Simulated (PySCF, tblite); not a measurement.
# C9H12Cl4N4, a solvent cluster: infrared bands, interaction energy, NMR shifts and electronic excitations, part 2 of 4

tblite 0.8.0 and PySCF 2.14.0. Atoms count from 0, parts from 1. The steps go on from the part before.

### Step 4. Interaction energy: PBE0-D3(BJ)/def2-SVP

The job: settings as JSON, then the geometry in Å.

```
{"job": {"kind": "inter", "xc": "PBE0", "basis": "def2-SVP", "disp": "d3bj", "pairs": false}, "charge": 0, "multiplicity": 1, "parts": [{"atoms": "0-4", "charge": 0, "multiplicity": 1}, {"atoms": "5-10", "charge": 0, "multiplicity": 1}, {"atoms": "11-16", "charge": 0, "multiplicity": 1}, {"atoms": "17-22", "charge": 0, "multiplicity": 1}, {"atoms": "23-28", "charge": 0, "multiplicity": 1}]}
Cl     1.342048    -0.970337     1.240702
C     -0.175619    -0.569284     0.443483
Cl    -0.142101     1.129667    -0.052065
Cl    -0.394187    -1.588916    -0.991737
Cl    -1.520058    -0.823219     1.565061
C     -2.524138    -3.630436    -3.485703
C     -2.292363    -2.230957    -3.662746
N     -2.116136    -1.107594    -3.795839
H     -1.627736    -4.096717    -3.072996
H     -3.354912    -3.763724    -2.793331
H     -2.764972    -4.088122    -4.443972
C     -3.595251     0.373244    -1.386785
C     -3.772225    -0.995012    -1.015117
N     -3.911246    -2.094354    -0.728360
H     -4.560855     0.813302    -1.632022
H     -3.139519     0.924299    -0.565590
H     -2.945464     0.408077    -2.262587
C     -2.361936    -4.646216     0.433716
C     -1.146017    -4.232732     1.058937
N     -0.166446    -3.903904     1.552026
H     -2.966595    -5.211104     1.141540
H     -2.917263    -3.767369     0.100367
H     -2.119652    -5.269885    -0.425990
C      2.117902    -4.137417    -0.670024
C      0.972769    -4.541703    -1.423319
N      0.050587    -4.868027    -2.017475
H      1.804395    -3.954862     0.358843
H      2.869066    -4.925492    -0.691060
H      2.531871    -3.223471    -1.093578
```

With the program's defaults for keys left out, this is: PBE0-D3(BJ)/def2-SVP interaction energy, counterpoise and uncorrected, gas phase.

The log of the run:

```text
part 1, own basis, geometry of the cluster
coarse grid: 7584 points
cycle   1  E = -1877.2986674734  dE =  6.948e-01  |g| = 7.228e-01  |ddm| = 2.617e+00
cycle   2  E = -1876.8892062923  dE =  4.095e-01  |g| = 1.561e+00  |ddm| = 1.858e+00
cycle   3  E = -1877.4331853402  dE = -5.440e-01  |g| = 5.095e-02  |ddm| = 1.251e+00
cycle   4  E = -1877.4337282656  dE = -5.429e-04  |g| = 1.459e-02  |ddm| = 5.537e-02
cycle   5  E = -1877.4337804848  dE = -5.222e-05  |g| = 7.716e-04  |ddm| = 1.775e-02
cycle   6  E = -1877.4337806567  dE = -1.718e-07  |g| = 1.953e-04  |ddm| = 1.463e-03
final grid: 58192 points
cycle   7  E = -1877.6200874987  dE = -8.291e-06  |g| = 3.593e-03  |ddm| = 1.222e-02
cycle   8  E = -1877.6200821127  dE =  5.386e-06  |g| = 5.940e-03  |ddm| = 8.474e-03
cycle   9  E = -1877.6200905946  dE = -8.482e-06  |g| = 6.281e-04  |ddm| = 5.390e-03
cycle  10  E = -1877.6200906820  dE = -8.742e-08  |g| = 3.157e-05  |ddm| = 7.841e-04
cycle  11  E = -1877.6200906822  dE = -2.260e-10  |g| = 1.040e-05  |ddm| = 5.600e-05
converged SCF energy = -1877.6200906822

part 2, own basis, geometry of the cluster
coarse grid: 5096 points
cycle   1  E = -132.4322564257  dE =  2.715e-01  |g| = 4.005e-01  |ddm| = 2.598e+00
cycle   2  E = -132.2993033422  dE =  1.330e-01  |g| = 8.723e-01  |ddm| = 1.031e+00
cycle   3  E = -132.4732349202  dE = -1.739e-01  |g| = 6.638e-02  |ddm| = 6.621e-01
cycle   4  E = -132.4743042316  dE = -1.069e-03  |g| = 2.077e-02  |ddm| = 8.178e-02
cycle   5  E = -132.4744065370  dE = -1.023e-04  |g| = 3.730e-03  |ddm| = 1.938e-02
cycle   6  E = -132.4744099866  dE = -3.450e-06  |g| = 6.139e-04  |ddm| = 4.277e-03
final grid: 49528 points
cycle   7  E = -132.4909421675  dE = -8.820e-06  |g| = 4.276e-03  |ddm| = 1.267e-02
cycle   8  E = -132.4909425931  dE = -4.257e-07  |g| = 4.142e-03  |ddm| = 7.255e-03
cycle   9  E = -132.4909468538  dE = -4.261e-06  |g| = 5.632e-04  |ddm| = 3.463e-03
cycle  10  E = -132.4909469209  dE = -6.703e-08  |g| = 1.697e-04  |ddm| = 5.028e-04
cycle  11  E = -132.4909469270  dE = -6.116e-09  |g| = 2.630e-05  |ddm| = 1.388e-04
cycle  12  E = -132.4909469271  dE = -1.801e-10  |g| = 2.954e-06  |ddm| = 2.898e-05
converged SCF energy = -132.4909469271

part 3, own basis, geometry of the cluster
coarse grid: 5096 points
cycle   1  E = -132.4321774981  dE =  2.735e-01  |g| = 4.005e-01  |ddm| = 2.598e+00
cycle   2  E = -132.2996051617  dE =  1.326e-01  |g| = 8.714e-01  |ddm| = 1.032e+00
cycle   3  E = -132.4731583236  dE = -1.736e-01  |g| = 6.656e-02  |ddm| = 6.623e-01
cycle   4  E = -132.4742339471  dE = -1.076e-03  |g| = 2.075e-02  |ddm| = 8.192e-02
cycle   5  E = -132.4743359794  dE = -1.020e-04  |g| = 3.731e-03  |ddm| = 1.938e-02
cycle   6  E = -132.4743394308  dE = -3.451e-06  |g| = 6.123e-04  |ddm| = 4.277e-03
final grid: 49528 points
cycle   7  E = -132.4908480316  dE = -9.268e-06  |g| = 4.291e-03  |ddm| = 1.295e-02
cycle   8  E = -132.4908484725  dE = -4.409e-07  |g| = 4.145e-03  |ddm| = 7.280e-03
cycle   9  E = -132.4908527357  dE = -4.263e-06  |g| = 5.859e-04  |ddm| = 3.477e-03
cycle  10  E = -132.4908528088  dE = -7.313e-08  |g| = 1.686e-04  |ddm| = 5.162e-04
cycle  11  E = -132.4908528148  dE = -6.011e-09  |g| = 2.651e-05  |ddm| = 1.396e-04
cycle  12  E = -132.4908528150  dE = -1.835e-10  |g| = 3.215e-06  |ddm| = 2.982e-05
converged SCF energy = -132.4908528150

part 4, own basis, geometry of the cluster
coarse grid: 5096 points
cycle   1  E = -132.4325970368  dE =  2.726e-01  |g| = 4.002e-01  |ddm| = 2.598e+00
cycle   2  E = -132.2999728777  dE =  1.326e-01  |g| = 8.714e-01  |ddm| = 1.032e+00
cycle   3  E = -132.4735353400  dE = -1.736e-01  |g| = 6.661e-02  |ddm| = 6.620e-01
cycle   4  E = -132.4746122547  dE = -1.077e-03  |g| = 2.078e-02  |ddm| = 8.192e-02
cycle   5  E = -132.4747146234  dE = -1.024e-04  |g| = 3.728e-03  |ddm| = 1.940e-02
cycle   6  E = -132.4747180685  dE = -3.445e-06  |g| = 6.133e-04  |ddm| = 4.277e-03
final grid: 49528 points
cycle   7  E = -132.4909088886  dE = -8.860e-06  |g| = 4.338e-03  |ddm| = 1.224e-02
cycle   8  E = -132.4909093074  dE = -4.188e-07  |g| = 4.211e-03  |ddm| = 7.402e-03
cycle   9  E = -132.4909136956  dE = -4.388e-06  |g| = 6.568e-04  |ddm| = 3.536e-03
cycle  10  E = -132.4909137887  dE = -9.314e-08  |g| = 1.603e-04  |ddm| = 5.529e-04
cycle  11  E = -132.4909137942  dE = -5.484e-09  |g| = 2.586e-05  |ddm| = 1.397e-04
cycle  12  E = -132.4909137944  dE = -1.737e-10  |g| = 3.023e-06  |ddm| = 2.851e-05
converged SCF energy = -132.4909137944

part 5, own basis, geometry of the cluster
coarse grid: 5096 points
cycle   1  E = -132.4322364969  dE =  2.733e-01  |g| = 4.005e-01  |ddm| = 2.599e+00
cycle   2  E = -132.2997479103  dE =  1.325e-01  |g| = 8.712e-01  |ddm| = 1.032e+00
cycle   3  E = -132.4732044809  dE = -1.735e-01  |g| = 6.651e-02  |ddm| = 6.621e-01
cycle   4  E = -132.4742783512  dE = -1.074e-03  |g| = 2.074e-02  |ddm| = 8.191e-02
cycle   5  E = -132.4743803328  dE = -1.020e-04  |g| = 3.731e-03  |ddm| = 1.937e-02
cycle   6  E = -132.4743837828  dE = -3.450e-06  |g| = 6.121e-04  |ddm| = 4.275e-03
final grid: 49528 points
cycle   7  E = -132.4908575180  dE = -8.896e-06  |g| = 4.230e-03  |ddm| = 1.207e-02
cycle   8  E = -132.4908578989  dE = -3.808e-07  |g| = 4.116e-03  |ddm| = 7.225e-03
cycle   9  E = -132.4908620793  dE = -4.180e-06  |g| = 6.905e-04  |ddm| = 3.462e-03
cycle  10  E = -132.4908621827  dE = -1.034e-07  |g| = 1.552e-04  |ddm| = 5.697e-04
cycle  11  E = -132.4908621878  dE = -5.147e-09  |g| = 2.604e-05  |ddm| = 1.373e-04
cycle  12  E = -132.4908621880  dE = -1.787e-10  |g| = 3.040e-06  |ddm| = 2.949e-05
converged SCF energy = -132.4908621880

part 1, own basis, relaxed alone
coarse grid: 7584 points
cycle   1  E = -1877.2983988761  dE =  6.930e-01  |g| = 7.233e-01  |ddm| = 2.616e+00
cycle   2  E = -1876.8876832181  dE =  4.107e-01  |g| = 1.563e+00  |ddm| = 1.859e+00
cycle   3  E = -1877.4331420511  dE = -5.455e-01  |g| = 5.109e-02  |ddm| = 1.252e+00
cycle   4  E = -1877.4336885996  dE = -5.465e-04  |g| = 1.458e-02  |ddm| = 5.543e-02
cycle   5  E = -1877.4337407493  dE = -5.215e-05  |g| = 7.610e-04  |ddm| = 1.772e-02
cycle   6  E = -1877.4337409196  dE = -1.704e-07  |g| = 1.656e-04  |ddm| = 1.421e-03
final grid: 58192 points
cycle   7  E = -1877.6201464969  dE = -8.154e-06  |g| = 3.540e-03  |ddm| = 1.184e-02
cycle   8  E = -1877.6201412285  dE =  5.268e-06  |g| = 5.865e-03  |ddm| = 8.338e-03
cycle   9  E = -1877.6201495023  dE = -8.274e-06  |g| = 6.128e-04  |ddm| = 5.315e-03
cycle  10  E = -1877.6201495855  dE = -8.318e-08  |g| = 2.717e-05  |ddm| = 7.623e-04
cycle  11  E = -1877.6201495857  dE = -1.764e-10  |g| = 7.381e-06  |ddm| = 3.923e-05
converged SCF energy = -1877.6201495857

part 2, own basis, relaxed alone
coarse grid: 5096 points
cycle   1  E = -132.4328478829  dE =  2.678e-01  |g| = 4.014e-01  |ddm| = 2.597e+00
cycle   2  E = -132.3005265967  dE =  1.323e-01  |g| = 8.715e-01  |ddm| = 1.026e+00
cycle   3  E = -132.4738899986  dE = -1.734e-01  |g| = 6.555e-02  |ddm| = 6.589e-01
cycle   4  E = -132.4749319386  dE = -1.042e-03  |g| = 2.066e-02  |ddm| = 8.123e-02
cycle   5  E = -132.4750333074  dE = -1.014e-04  |g| = 3.743e-03  |ddm| = 1.921e-02
cycle   6  E = -132.4750367776  dE = -3.470e-06  |g| = 6.111e-04  |ddm| = 4.265e-03
final grid: 49528 points
cycle   7  E = -132.4910688511  dE = -9.018e-06  |g| = 4.325e-03  |ddm| = 1.326e-02
cycle   8  E = -132.4910692563  dE = -4.053e-07  |g| = 4.208e-03  |ddm| = 7.456e-03
cycle   9  E = -132.4910736296  dE = -4.373e-06  |g| = 7.197e-04  |ddm| = 3.557e-03
cycle  10  E = -132.4910737422  dE = -1.126e-07  |g| = 1.565e-04  |ddm| = 5.878e-04
cycle  11  E = -132.4910737475  dE = -5.261e-09  |g| = 2.613e-05  |ddm| = 1.416e-04
cycle  12  E = -132.4910737477  dE = -1.780e-10  |g| = 2.985e-06  |ddm| = 2.886e-05
converged SCF energy = -132.4910737477

part 3, own basis, relaxed alone: E = -132.4910737477 (as before)

part 4, own basis, relaxed alone: E = -132.4910737477 (as before)

part 5, own basis, relaxed alone: E = -132.4910737477 (as before)

cluster
final grid: 256288 points
cycle   1  E = -2407.6106409489  dE = -3.112e-02  |g| = 1.128e-01  |ddm| = 1.236e+00
cycle   2  E = -2407.6015668153  dE =  9.074e-03  |g| = 2.350e-01  |ddm| = 2.880e-01
cycle   3  E = -2407.6135863082  dE = -1.202e-02  |g| = 1.453e-02  |ddm| = 1.649e-01
cycle   4  E = -2407.6136295089  dE = -4.320e-05  |g| = 6.017e-03  |ddm| = 2.313e-02
cycle   5  E = -2407.6136333686  dE = -3.860e-06  |g| = 4.800e-03  |ddm| = 8.783e-03
cycle   6  E = -2407.6136383684  dE = -5.000e-06  |g| = 7.994e-04  |ddm| = 3.885e-03
cycle   7  E = -2407.6136385198  dE = -1.514e-07  |g| = 1.728e-04  |ddm| = 1.094e-03
cycle   8  E = -2407.6136385255  dE = -5.731e-09  |g| = 8.112e-05  |ddm| = 2.196e-04
cycle   9  E = -2407.6136385270  dE = -1.507e-09  |g| = 1.868e-05  |ddm| = 9.003e-05
cycle  10  E = -2407.6136385271  dE = -6.639e-11  |g| = 8.631e-06  |ddm| = 2.455e-05
converged SCF energy = -2407.6136385271

part 1 in the basis of the cluster
final grid: 256288 points
cycle   1  E = -1877.6290673420  dE = -8.985e-03  |g| = 1.741e-02  |ddm| = 5.656e-01
cycle   2  E = -1877.6291644900  dE = -9.715e-05  |g| = 9.437e-03  |ddm| = 4.784e-02
cycle   3  E = -1877.6291803690  dE = -1.588e-05  |g| = 5.341e-03  |ddm| = 1.690e-02
cycle   4  E = -1877.6291865132  dE = -6.144e-06  |g| = 1.973e-03  |ddm| = 6.275e-03
cycle   5  E = -1877.6291874205  dE = -9.073e-07  |g| = 2.006e-04  |ddm| = 2.012e-03
cycle   6  E = -1877.6291874316  dE = -1.102e-08  |g| = 3.720e-05  |ddm| = 3.659e-04
cycle   7  E = -1877.6291874319  dE = -3.924e-10  |g| = 6.108e-06  |ddm| = 6.753e-05
converged SCF energy = -1877.6291874319

part 2 in the basis of the cluster
final grid: 256288 points
cycle   1  E = -132.4926332056  dE = -1.689e-03  |g| = 6.771e-03  |ddm| = 3.048e-01
cycle   2  E = -132.4926434847  dE = -1.028e-05  |g| = 7.468e-03  |ddm| = 2.541e-02
cycle   3  E = -132.4926527684  dE = -9.284e-06  |g| = 3.994e-03  |ddm| = 8.009e-03
cycle   4  E = -132.4926561978  dE = -3.429e-06  |g| = 7.483e-04  |ddm| = 3.132e-03
cycle   5  E = -132.4926563488  dE = -1.510e-07  |g| = 4.123e-05  |ddm| = 9.650e-04
cycle   6  E = -132.4926563492  dE = -4.192e-10  |g| = 7.400e-06  |ddm| = 5.690e-05
converged SCF energy = -132.4926563492

part 3 in the basis of the cluster
final grid: 256288 points
cycle   1  E = -132.4934610742  dE = -2.608e-03  |g| = 1.006e-02  |ddm| = 3.975e-01
cycle   2  E = -132.4934624994  dE = -1.425e-06  |g| = 1.351e-02  |ddm| = 3.403e-02
cycle   3  E = -132.4934982800  dE = -3.578e-05  |g| = 5.038e-03  |ddm| = 1.300e-02
cycle   4  E = -132.4935037807  dE = -5.501e-06  |g| = 9.752e-04  |ddm| = 4.232e-03
cycle   5  E = -132.4935040431  dE = -2.623e-07  |g| = 5.038e-05  |ddm| = 1.315e-03
cycle   6  E = -132.4935040436  dE = -5.907e-10  |g| = 1.329e-05  |ddm| = 6.859e-05
converged SCF energy = -132.4935040436

part 4 in the basis of the cluster
final grid: 256288 points
cycle   1  E = -132.4931018761  dE = -2.191e-03  |g| = 8.337e-03  |ddm| = 3.145e-01
cycle   2  E = -132.4931137145  dE = -1.184e-05  |g| = 9.518e-03  |ddm| = 2.685e-02
cycle   3  E = -132.4931295531  dE = -1.584e-05  |g| = 4.775e-03  |ddm| = 9.918e-03
cycle   4  E = -132.4931344534  dE = -4.900e-06  |g| = 9.088e-04  |ddm| = 3.745e-03
cycle   5  E = -132.4931346764  dE = -2.231e-07  |g| = 4.310e-05  |ddm| = 1.151e-03
cycle   6  E = -132.4931346769  dE = -4.500e-10  |g| = 1.035e-05  |ddm| = 6.170e-05
converged SCF energy = -132.4931346769

part 5 in the basis of the cluster
final grid: 256288 points
cycle   1  E = -132.4933308140  dE = -2.466e-03  |g| = 9.692e-03  |ddm| = 3.875e-01
cycle   2  E = -132.4933318833  dE = -1.069e-06  |g| = 1.321e-02  |ddm| = 3.353e-02
cycle   3  E = -132.4933662977  dE = -3.441e-05  |g| = 4.761e-03  |ddm| = 1.252e-02
cycle   4  E = -132.4933712114  dE = -4.914e-06  |g| = 9.425e-04  |ddm| = 4.056e-03
cycle   5  E = -132.4933714570  dE = -2.456e-07  |g| = 4.767e-05  |ddm| = 1.269e-03
cycle   6  E = -132.4933714576  dE = -5.289e-10  |g| = 1.166e-05  |ddm| = 6.502e-05
converged SCF energy = -132.4933714576

Interaction energy (kcal/mol)
  counterpoise      -20.869
  uncorrected       -32.289
  dispersion part   -13.474
  deformation         0.482
  binding           -20.387

Decomposition of the uncorrected value (kcal/mol)
  electrostatic     -23.880
  Pauli              26.477
  orbital           -21.412
  dispersion        -13.474

Charge of each part in the cluster: -0.001 -0.008 0.008 -0.007 0.009
```

Run time: 3.6 min. Hardware: 1 thread of Intel Xeon Platinum 8488C, shared host; peak memory 1.5 GiB.

Contacts at this geometry (a selection, picked against the atoms' radii; other short pairs can be missing):

```tsv
atoms	distance (Å)	kind (by distance and angle)	angle (°)
H21···N13	2.12	weak hydrogen bond	174
H8···N25	2.13	weak hydrogen bond	172
H26···N19	2.30	weak hydrogen bond	138
H16···N7	2.31	weak hydrogen bond	136
```

The decomposition goes in steps from the parts' own densities: electrostatics between them unchanged, then the rise on making their orbitals orthogonal (called Pauli here; it holds the exchange-correlation between the parts too, so it can be small or negative at long range), then orbital relaxation, then the dispersion term. Charges of the parts share the cluster's density out in proportion to the parts' own densities.

The SCF energies in the log hold no dispersion term; the tabulated energies do.

The parts:

```tsv
part	SMILES	deformation (kcal/mol)	HOMO alone (eV)	charge in the cluster (e)
1	ClC(Cl)(Cl)Cl	0.04	-8.94	-0.001
2	CC#N	0.08	-9.40	-0.008
3	CC#N	0.14	-9.40	0.008
4	CC#N	0.10	-9.40	-0.007
5	CC#N	0.13	-9.40	0.009
```

(Part 2 of 4 ends here.)
